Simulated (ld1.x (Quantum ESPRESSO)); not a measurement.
# Pseudopotential generation for Au: PAW, PBE

Aim: build the potential from the settings below, then test how well it stands in for the atom: other configurations, scattering, ghost states and the plane-wave cutoff that it needs.

Program: ld1.x (Quantum ESPRESSO) 7.5. Reference atom: PBE, scalar-relativistic, spherical and spin-unpolarised. All values are calculated.

## Step 1: Starting point

The settings as typed:

| Item | Value |
| --- | --- |
| element | gold (Au, Z = 79) |
| type | PAW |
| frozen core | [Kr] 4d10 4f14 |
| valence charge | 19 |
| reference configuration | 5s2 5p6 5d9 6s0 6p0 (charge +2) |
| partial waves | 5s (bound): rcut 1.20, rcutus 1.60 bohr; 6s (bound, empty): rcut 1.20, rcutus 1.60 bohr; 5p (bound): rcut 1.80, rcutus 1.95 bohr; 6p (bound, empty): rcut 1.80, rcutus 1.95 bohr; 5d (bound): rcut 1.85, rcutus 2.10 bohr; 5d channel at -0.7 Ry: rcut 1.85, rcutus 2.10 bohr; 5f channel at 0.35 Ry: rcut 1.30, rcutus 1.75 bohr |
| local potential | all-electron potential smoothed inside 1.90 bohr (lloc = -2) |
| core correction | Bessel-smoothed model core inside 1.34 bohr |
| augmentation charge | BESSEL, radius 1.10 bohr |

The outer shells as boxes (Hund's rule for the drawing; the calculation is spin-unpolarised):

```
[Kr] core
4d [↑↓][↑↓][↑↓][↑↓][↑↓]
4f [↑↓][↑↓][↑↓][↑↓][↑↓][↑↓][↑↓]
5s [↑↓]
5p [↑↓][↑↓][↑↓]
5d [↑↓][↑↓][↑↓][↑↓][↑ ]
6s [  ]
6p [  ][  ][  ]
```

The nodes and maxima of the atom's own shells, from an earlier all-electron run, set the scale for the radii.

All-electron outer shells of the reference configuration (PBE, scalar-relativistic, ld1.x):

| shell | level (eV) | outermost node (bohr) | outermost maximum (bohr) |
| --- | --- | --- | --- |
| 5s | -130.01 | 0.48 | 0.84 |
| 4f | -102.84 | – | 0.37 |
| 5p | -81.30 | 0.52 | 0.96 |
| 5d | -27.33 | 0.56 | 1.20 |
| 6s | -22.76 | 1.10 | 2.13 |
| 6p | -14.61 | 1.29 | 2.70 |
| 5f | -4.06 | 0.69 | 5.50 |

## Step 2: Generating the potential

The input, Au.in:

```
 &input
   title='Au', zed=79., rel=1, dft='PBE', iswitch=3,
   config='[Xe] 4f14 5d9 5f-2 6s0 6p0',
   nld=4, rlderiv=2.30, eminld=-12.0, emaxld=5.0, deld=0.04
 /
 &inputp
   pseudotype=3, lpaw=.true., tm=.true., lloc=-2, rcloc=1.90,
   nlcc=.true., new_core_ps=.true., rcore=1.34,
   which_augfun='BESSEL', rmatch_augfun=1.10,
   file_pseudopw='Au.UPF', file_wfcaegen='ae.wfc', file_wfcncgen='nc.wfc', file_beta='beta', file_chi='chi', file_wfcusgen='us.wfc'
 /
7
5S  1  0   2.00   0.00  1.20  1.60  0.0
6S  2  0   0.00   0.00  1.20  1.60  0.0
5P  2  1   6.00   0.00  1.80  1.95  0.0
6P  3  1   0.00   0.00  1.80  1.95  0.0
5D  3  2   9.00   0.00  1.85  2.10  0.0
5D  3  2   0.00  -0.70  1.85  2.10  0.0
5F  4  3  -2.00   0.35  1.30  1.75  0.0
 &test
   configts(1)='5s2 5p6 5d9 6s0 6p0'
 /
```

Command:

```console
ld1.x < Au.in > Au.out
```

What the program wrote to Au.out (without the banner and most projector matrices):

```text
     Program LD1 v.7.5

     !!!!!!!!!!!!!!!!!!! WARNING !!!!!!!!!!!!!!!!!!!!!!!
     Message from routine ld1_readin:
     US requires at least two energies per channel 5F
     !!!!!!!!!!!!!!!!!!!!!!!!!!!!!!!!!!!!!!!!!!!!!!!!!!!
     --------------------------- All-electron run ----------------------------

     Au
     scalar relativistic calculation

     atomic number is 79.00
     dft =PBE   lsd =0 sic =0 latt =0  beta=0.20 tr2=1.0E-14
     Exchange-correlation= PBE
                           (   1   4   3   4   0   0   0)
     mesh =1279 r(mesh) = 100.03820 a.u. xmin = -7.00 dx = 0.01250
     1 Ry =  13.60569312 eV, c = 137.03599908

     n l     nl                  e(Ry)          e(Ha)          e(eV)
     1 0     1S 1( 2.00)     -5939.4516     -2969.7258    -80810.3559
     2 0     2S 1( 2.00)     -1049.2423      -524.6212    -14275.6689
     2 1     2P 1( 6.00)      -907.1333      -453.5666    -12342.1767
     3 0     3S 1( 2.00)      -248.8669      -124.4334     -3386.0065
     3 1     3P 1( 6.00)      -207.6567      -103.8283     -2825.3129
     4 0     4S 1( 2.00)       -55.2668       -27.6334      -751.9425
     4 1     4P 1( 6.00)       -41.7569       -20.8784      -568.1314
     3 2     3D 1(10.00)      -163.6837       -81.8418     -2227.0299
     5 0     5S 1( 2.00)        -9.5553        -4.7776      -130.0064
     5 1     5P 1( 6.00)        -5.9751        -2.9876       -81.2959
     4 2     4D 1(10.00)       -25.5496       -12.7748      -347.6195
     4 3     4F 1(14.00)        -7.5584        -3.7792      -102.8371
     5 2     5D 1( 9.00)        -2.0090        -1.0045       -27.3341
     6 0     6S 1( 0.00)        -1.6726        -0.8363       -22.7571
     6 1     6P 1( 0.00)        -1.0741        -0.5370       -14.6133

     final scf error:  8.6E-15 reached in  27 iterations

     Etot =  -38021.500442 Ry,  -19010.750221 Ha, -517308.867095 eV

     Ekin =   42553.586011 Ry,   21276.793005 Ha,  578971.032545 eV
     Encl =  -94500.502526 Ry,  -47250.251263 Ha,-1285744.837340 eV
     Eh   =   14648.694758 Ry,    7324.347379 Ha,  199305.645527 eV
     Exc  =    -723.278685 Ry,    -361.639342 Ha,   -9840.707826 eV

     normalization and overlap integrals

     s(1S/1S) =  1.000000  <r> =   0.0169  <r2> =    0.0004  r(max) =   0.0104
     s(2S/2S) =  1.000000  <r> =   0.0711  <r2> =    0.0060  r(max) =   0.0604
     s(2P/2P) =  1.000000  <r> =   0.0642  <r2> =    0.0050  r(max) =   0.0501
     s(3S/3S) =  1.000000  <r> =   0.1838  <r2> =    0.0386  r(max) =   0.1704
     s(3P/3P) =  1.000000  <r> =   0.1851  <r2> =    0.0397  r(max) =   0.1683
     s(4S/4S) =  1.000000  <r> =   0.4070  <r2> =    0.1869  r(max) =   0.3841
     s(4P/4P) =  1.000000  <r> =   0.4335  <r2> =    0.2136  r(max) =   0.4038
     s(3D/3D) =  1.000000  <r> =   0.1677  <r2> =    0.0329  r(max) =   0.1378
     s(5S/5S) =  1.000000  <r> =   0.9260  <r2> =    0.9620  r(max) =   0.8441
     s(5P/5P) =  1.000000  <r> =   1.0687  <r2> =    1.2909  r(max) =   0.9565
     s(4D/4D) =  1.000000  <r> =   0.4584  <r2> =    0.2427  r(max) =   0.4088
     s(4F/4F) =  1.000000  <r> =   0.4985  <r2> =    0.3013  r(max) =   0.3746
     s(5D/5D) =  1.000000  <r> =   1.4963  <r2> =    2.6214  r(max) =   1.1979
     s(6S/6S) =  1.000000  <r> =   2.4331  <r2> =    6.6477  r(max) =   2.1288
     s(6P/6P) =  1.000000  <r> =   3.1038  <r2> =   10.8281  r(max) =   2.6995

     ------------------------ End of All-electron run ------------------------

     --------------------- Generating PAW atomic setup --------------------

      Generating local potential from pseudized AE potential:
      Matching radius rcloc =   1.9000
      Enforcing V''(0)=0 (lloc=-2)

      Local pseudo, rcloc= 1.879 Estimated cut-off energy=     9.03 Ry

      Computing core charge for nlcc:

       r > 1.34 : true rho core
      Core charge pseudized with two Bessel functions
      Integrated core pseudo-charge :   3.03
      Wfc-us  5S rcutus= 1.617  Estimated cut-off energy=    21.79 Ry
      Wfc-us  6S rcutus= 1.617  Estimated cut-off energy=    44.28 Ry
      Wfc-us  5P rcutus= 1.926  Estimated cut-off energy=    23.79 Ry
      Wfc-us  6P rcutus= 1.926  Estimated cut-off energy=    44.57 Ry
      Wfc-us  5D rcutus= 2.076  Estimated cut-off energy=    27.49 Ry
      Wfc-us  5D rcutus= 2.076  Estimated cut-off energy=    43.31 Ry
      Wfc-us  5F rcutus= 1.743  Estimated cut-off energy=    48.19 Ry

     Required augmentation: BESSEL   radius:    1.100000
     Suggested rho cutoff for augmentation: 125.18 Ry

     Estimated PAW energy = -960.187580 Ryd

     The PAW screened D coefficients
    -3.21610     0.50448     0.00000     0.00000     0.00000     0.00000
     0.00000
     0.50448    -0.31971     0.00000     0.00000     0.00000     0.00000
     0.00000
     0.00000     0.00000    -4.53095    -0.43829     0.00000     0.00000
     0.00000
     0.00000     0.00000    -0.43829    -1.81169     0.00000     0.00000
     0.00000
     0.00000     0.00000     0.00000     0.00000    -1.64605    -1.03292
     0.00000
     0.00000     0.00000     0.00000     0.00000    -1.03292    -0.89814
     0.00000
     0.00000     0.00000     0.00000     0.00000     0.00000     0.00000
    -0.24101

     The PAW descreened D coefficients (US)
    -4.26868    -2.39441     0.00000     0.00000     0.00000     0.00000
     0.00000
    -2.39441    -2.73259     0.00000     0.00000     0.00000     0.00000
     0.00000
     0.00000     0.00000     0.94463    -3.34481     0.00000     0.00000
     0.00000
     0.00000     0.00000    -3.34481    -6.21589     0.00000     0.00000
     0.00000
     0.00000     0.00000     0.00000     0.00000     2.09687     0.48963
     0.00000
     0.00000     0.00000     0.00000     0.00000     0.48963    -0.59624
     0.00000
     0.00000     0.00000     0.00000     0.00000     0.00000     0.00000
    -0.16375

     ------------------- End of pseudopotential generation -------------------

     [... the all-electron block is printed once more ...]


     Computing logarithmic derivative in   2.30902
     Computing logarithmic derivative in   2.30902
     Computing the partial wave expansion
     R is outside the sphere for l=    0 j= 0.00
     R is outside the sphere for l=    0 j= 0.00
     R is outside the sphere for l=    1 j= 0.00
     R is outside the sphere for l=    1 j= 0.00
     R is outside the sphere for l=    2 j= 0.00
     R is outside the sphere for l=    2 j= 0.00
     R is outside the sphere for l=    3 j= 0.00

     ---------------------- Testing the pseudopotential ----------------------

     Au
     scalar relativistic calculation

     atomic number is 79.00   valence charge is 19.00
     dft = SLA  PW   PBX  PBC   lsd =0 sic =0 latt =0  beta=0.20 tr2=1.0E-14
     mesh =1279 r(mesh) = 100.03820 xmin = -7.00 dx = 0.01250

     n l     nl             e AE (Ry)        e PS (Ry)    De AE-PS (Ry)
     1 0     5S   1( 2.00)       -9.55530       -9.55530        0.00000
     2 1     5P   1( 6.00)       -5.97514       -5.97514       -0.00000
     3 2     5D   1( 9.00)       -2.00902       -2.00902        0.00000
     2 0     6S   1( 0.00)       -1.67262       -1.67263        0.00001
     3 1     6P   1( 0.00)       -1.07406       -1.07406        0.00000

     eps = 5.6E-16  iter =  4

     Etot =  -38021.500442 Ry,  -19010.750221 Ha, -517308.867095 eV
     Etotps =  -960.187566 Ry,    -480.093783 Ha,  -13064.017360 eV

     Ekin =     457.851994 Ry,     228.925997 Ha,    6229.393723 eV
     Encl =    -900.448401 Ry,    -450.224200 Ha,  -12251.224612 eV
     Ehrt =     205.687535 Ry,     102.843767 Ha,    2798.521477 eV
     Ecxc =    -723.278694 Ry,    -361.639347 Ha,   -9840.707947 eV
     (Ecc =      -4.306225 Ry,      -2.153113 Ha,     -58.589176 eV)

     ---------------------- End of pseudopotential test ----------------------
```

Run time: 2.6 s. Hardware: 1 thread of Neoverse-V1, shared host. This counts the later configuration tests of the new file too.

Partial waves on a coarse radial grid (AE all-electron, PS pseudo):

| r (bohr) | 6p AE | 6p PS | 5d AE | 5d PS |
| --- | --- | --- | --- | --- |
| 0.105 | 0.0984 | 0.0438 | 0.2925 | 0.0014 |
| 0.210 | -0.0024 | 0.1668 | -0.0834 | 0.0110 |
| 0.315 | -0.1805 | 0.3452 | -0.4151 | 0.0357 |
| 0.420 | -0.1262 | 0.5451 | -0.3636 | 0.0802 |
| 0.525 | 0.0368 | 0.7291 | -0.1015 | 0.1457 |
| 0.630 | 0.1876 | 0.8633 | 0.2032 | 0.2305 |
| 0.735 | 0.2779 | 0.9245 | 0.4677 | 0.3296 |
| 0.840 | 0.3030 | 0.9031 | 0.6653 | 0.4357 |
| 0.945 | 0.2755 | 0.8043 | 0.7962 | 0.5402 |
| 1.050 | 0.2116 | 0.6455 | 0.8702 | 0.6342 |
| 1.155 | 0.1262 | 0.4518 | 0.9006 | 0.7104 |
| 1.260 | 0.0307 | 0.2494 | 0.8993 | 0.7633 |
| 1.365 | -0.0670 | 0.0609 | 0.8760 | 0.7903 |
| 1.470 | -0.1615 | -0.0995 | 0.8385 | 0.7922 |
| 1.575 | -0.2495 | -0.2268 | 0.7923 | 0.7721 |
| 1.680 | -0.3291 | -0.3240 | 0.7412 | 0.7351 |
| 1.785 | -0.3994 | -0.3991 | 0.6882 | 0.6876 |
| 1.890 | -0.4599 | -0.4599 | 0.6350 | 0.6354 |
| 1.995 | -0.5110 | -0.5110 | 0.5830 | 0.5831 |
| 2.100 | -0.5531 | -0.5531 | 0.5331 | 0.5331 |
| 2.205 | -0.5865 | -0.5865 | 0.4858 | 0.4858 |
| 2.310 | -0.6122 | -0.6122 | 0.4413 | 0.4413 |
| 2.415 | -0.6307 | -0.6307 | 0.4000 | 0.4000 |
| 2.520 | -0.6429 | -0.6429 | 0.3617 | 0.3617 |
| 2.625 | -0.6494 | -0.6494 | 0.3265 | 0.3265 |
| 2.730 | -0.6509 | -0.6509 | 0.2942 | 0.2942 |

[end of part 1 of 2]
